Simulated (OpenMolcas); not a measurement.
# CH2InN (SMILES [H][In]([H])[C]#N): a chain of runs

Wanted: a series of 9 runs (HF/ANO-R0, CASSCF(2,3)/ANO-R1, MC-PDFT[trevPBE](1,3)/ANO-R1, CASPT2[IPEA 0](2,3)/ANO-R1, MC-PDFT[tOPBE](2,3)/ANO-R1) of CH2InN. 

Program for the calculation: OpenMolcas 26.06.

1 further run of the same task is left out (set aside as unsound or not needed).

**1. Starting point**

CH2InN: 5 atoms, total charge 0, spin state singlet. As SMILES, `[H][In]([H])[C]#N`. Geometry: a GFN2-xTB relaxation, a rough one for these elements and not checked as a minimum.

Bond lengths: In1–C4 2.171 Å, C4–N5 1.147 Å, In1–H2 1.725 Å, In1–H3 1.725 Å. Angles: In1–C4–N5 179.1°, H2–In1–C4 117.2°, H3–In1–C4 117.5°, H2–In1–H3 125.4°.

**2. A single-point energy at HF/ANO-R0 (sfX2C) (run 1)**

step1.input

```
&GATEWAY
 BasisSet
 In.ANO-R0....
 In1 0.388840 0.677450 0.001560 angstrom
 End of Basis
 BasisSet
 H.ANO-R0....
 H2 2.110710 0.593290 0.054450 angstrom
 H3 -0.539050 2.131330 -0.025030 angstrom
 End of Basis
 BasisSet
 C.ANO-R0....
 C4 -0.695170 -1.203410 -0.018850 angstrom
 End of Basis
 BasisSet
 N.ANO-R0....
 N5 -1.265330 -2.198670 -0.012130 angstrom
 End of Basis
 Finite
 RX2C

&SEWARD

&SCF
 PrOrbitals
 1
```

On the command line:

```bash
export MOLCAS_MEM=1860
pymolcas step1.input > step1.log
```

What it wrote, shortened:

```text
--- Start Module: gateway ---
[...]
--- Stop Module: gateway /rc=_RC_ALL_IS_WELL_ ---
--- Start Module: seward ---
[...]
      Basis functions           39
--- Stop Module: seward /rc=_RC_ALL_IS_WELL_ ---
[...]
--- Start Module: scf ---
[...]
       Convergence after  12 Iterations
[...]
::    Total SCF energy                              -5971.5290944340
[...]
      Total spin, S                                     0.0000000000
[...]
      Total electronic charge=   64.000000
      Total            charge=   -0.000000
[...]
      Dipole Moment (debye):
      Origin of the operator (angstrom)=    0.1414    0.2474   -0.0013
                   X=  3.5207E-01               Y=  6.4026E-01               Z= -2.6611E-02           Total=  7.3116E-01
      Quadrupole Moment (debye*angstrom):
[...]
--- Stop Module: scf /rc=_RC_ALL_IS_WELL_ ---
[...]
```

Run time: 3.9 s. Hardware: 1 thread of Arm Neoverse V1, shared host; peak memory 0.41 GiB.

**3. The vertical excitations at CASSCF(2,3)/ANO-R1 (sfX2C, RICD fitting, 4 states averaged) (run 2)**

step2.input

```
&GATEWAY
 BasisSet
 In.ANO-R0....
 In1 0.388840 0.677450 0.001560 angstrom
 End of Basis
 BasisSet
 H.ANO-R0....
 H2 2.110710 0.593290 0.054450 angstrom
 H3 -0.539050 2.131330 -0.025030 angstrom
 End of Basis
 BasisSet
 C.ANO-R0....
 C4 -0.695170 -1.203410 -0.018850 angstrom
 End of Basis
 BasisSet
 N.ANO-R0....
 N5 -1.265330 -2.198670 -0.012130 angstrom
 End of Basis
 Finite
 RX2C

&SEWARD

&RASSCF
 FileOrb
 $CurrDir/step1.ScfOrb
 Alter
 2
 1 30 32
 1 34 37
 Spin
 1
 Nactel
 2 0 0
 Inactive
 31
 Ras2
 3
 CIRoot
 4 4 1
 OrbListing
 Nothing
>>> COPY $Project.RunFile RUNFIL1
>>> COPY $Project.RasOrb INPORB

&GATEWAY
 BasisSet
 In.ANO-R1....
 In1 0.388840 0.677450 0.001560 angstrom
 End of Basis
 BasisSet
 H.ANO-R1....
 H2 2.110710 0.593290 0.054450 angstrom
 H3 -0.539050 2.131330 -0.025030 angstrom
 End of Basis
 BasisSet
 C.ANO-R1....
 C4 -0.695170 -1.203410 -0.018850 angstrom
 End of Basis
 BasisSet
 N.ANO-R1....
 N5 -1.265330 -2.198670 -0.012130 angstrom
 End of Basis
 RICD
 Finite
 RX2C

&SEWARD
>>> COPY $Project.RunFile RUNFIL2

&EXPBAS

&RASSCF
 FileOrb
 $Project.ExpOrb
 Spin
 1
 Nactel
 2 0 0
 Inactive
 31
 Ras2
 3
 CIRoot
 4 4 1
 OrbListing
 NoCore
```

On the command line:

```bash
export MOLCAS_MEM=1860
pymolcas step2.input > step2.log
```

What it wrote, shortened:

```text
--- Start Module: gateway ---
[...]
--- Stop Module: gateway /rc=_RC_ALL_IS_WELL_ ---
[...]
      Basis functions           39
[...]
      Number of active orbitals                  3
[...]
      Spin quantum number                      0.0
[...]
      Active orbitals                            3
[...]
      Number of CSFs                             6
[...]
      Number of root(s) required                 4
[...]
      Convergence after 64 iterations
[...]
      printout of CI-coefficients larger than  0.05 for root  1
      energy=   -5971.527970
      conf/sym  111     Coeff  Weight
             1  200   0.99779 0.99559
             6  002  -0.06574 0.00432
[...]
      Natural orbitals and occupation numbers for root  1
      sym 1:   1.991183   0.000174   0.008643
      Natural orbitals and occupation numbers for root  2
      sym 1:   0.999984   1.000016   0.000000
      Natural orbitals and occupation numbers for root  3
      sym 1:   1.003589   0.000000   0.996410
[...]
::    RASSCF root number  1 Total energy:  -5971.52797035
::    RASSCF root number  2 Total energy:  -5971.32251883
[...]
      Basis functions           81
[...]
      Convergence after 22 iterations
[...]
      Natural orbitals and occupation numbers for root  1
      sym 1:   1.999510   0.000336   0.000154
      Natural orbitals and occupation numbers for root  2
      sym 1:   1.000007   0.999993   0.000000
      Natural orbitals and occupation numbers for root  3
      sym 1:   1.000128   0.000000   0.999872
      Natural orbitals and occupation numbers for root  4
      sym 1:   0.000318   1.996764   0.002917
      ************************************************************************************************************************
      *                                                    Final results                                                     *
[...]
::    RASSCF root number  1 Total energy:  -5971.81998545
::    RASSCF root number  2 Total energy:  -5971.61104172
::    RASSCF root number  3 Total energy:  -5971.49613600
::    RASSCF root number  4 Total energy:  -5971.29080998
[...]
      Total electronic charge=   64.000000
      Total            charge=   -0.000000
[...]
      Dipole Moment (debye):
      Origin of the operator (angstrom)=    0.1414    0.2474   -0.0013
                   X=  2.9485E+00               Y=  5.0694E+00               Z=  8.6883E-02           Total=  5.8652E+00
      Quadrupole Moment (debye*angstrom):
[...]
```

Run time: 23 s. Hardware: 1 thread of Arm Neoverse V1, shared host; peak memory 0.41 GiB.

The roots found:

| excited state | energy (eV) |
| --- | --- |
| 1 | 5.686 |
| 2 | 8.812 |
| 3 | 14.400 |

Runs 3 to 8 aren't shown in full; the table further down has their settings and results.

[end of part 1 of 2]
